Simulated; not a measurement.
**Be³⁺ in 1s1: an all-electron calculation**

Wanted: eigenvalues, radial structure and energy terms of the beryllium ion Be3+.

Program: a radial shooting solver on a logarithmic mesh, Libxc functionals. Level of theory: Dirac Kohn-Sham, BLYP, spin-unpolarised, spherical densities, finite nucleus. These are calculated values, not measurements, unless marked.

## (1) Starting point

```
element            : beryllium (Z = 4)
charge             : +3
electrons          : 1
configuration      : 1s1
nuclear rms radius : 2.519 fm
```

The outer shells:

Be³⁺
```
1s [↑ ]
```

In the logs a row gives level, spin channel, occupation and eigenvalue; Etot, Ekin, Encl (electron-nucleus), Eh (Hartree) and Exc are energies, all in hartree; err is the last residual, it the number of iterations.

## (2) The calculation

Settings of this run:

```text
Z 4
configuration 1s1
relativity Dirac
functional b88,lyp
spin unpolarised
j_filling energy
nucleus finite rms 2.519 fm
c 137.035999084
```

The program printed:

```text
1s1/2   1   1.0000          -6.85066850
Etot -7.800958676075018
Ekin 7.788667691259366
Encl -15.787187999763184
Eh 1.2266760758588493
Exc -1.0291144434300497
err 1.4619181048939093e-09
it 14
```

## (3) Shells

Sizes of the orbitals, from the radial functions (bohr):

```
level  occupation  energy (eV)     <r>  outermost maximum (interpolated)  90 % within  nodes
1s1/2           1      -186.42  0.3834                             0.251        0.684      0
```

Radial density 4πr²ρ:

```csv
r (bohr),4πr²ρ (e/bohr)
0.0126,0.03622
0.0157,0.05525
0.0199,0.08498
0.0248,0.1277
0.0313,0.1927
0.0392,0.2830
0.0494,0.4142
0.0618,0.5864
0.0780,0.8184
0.0976,1.094
0.123,1.416
0.154,1.729
0.194,1.992
0.243,2.113
0.306,2.031
0.383,1.731
0.483,1.255
0.605,0.7623
0.763,0.3574
0.954,0.1291
1.20,0.03115
1.51,0.005000
```

Radial Coulomb (F) and exchange (G) integrals, eV:

```
integral        shells   value
      F0  1s1/2, 1s1/2  66.759
```

X-ray form factor f at sin θ/λ (1/Å): 0.05: 1.00, 0.15: 0.97, 0.25: 0.92, 0.4: 0.80, 0.6: 0.63, 1: 0.34, 1.5: 0.15.

## (4) Summary of results

| quantity | value |
| --- | --- |
| total energy | -7.80096 hartree |
| exchange-correlation share of it | 13.19 % |
| −T/E | 0.9984 |
| highest occupied level | 1s1/2, -186.42 eV |
| most extended occupied level | 1s1/2, <r> = 0.383 bohr |
| radius at density 0.001 e/bohr³ | 1.27 bohr |
| maxima of the radial density | 1 |
| ionisation energy, NIST | 217.72 (theory) eV |

**Reading.** 1 principal shells are occupied and 1 maxima appear in the radial density. The top level binds by 186.42 eV, 86 % of the NIST ionisation energy of 217.72 eV; the potential of a semilocal functional falls off too fast, so its top eigenvalue is too shallow. Spin polarisation and multiplet splitting are left out.

Timing: the run behind this took 0.02 s on one thread (processor not recorded).
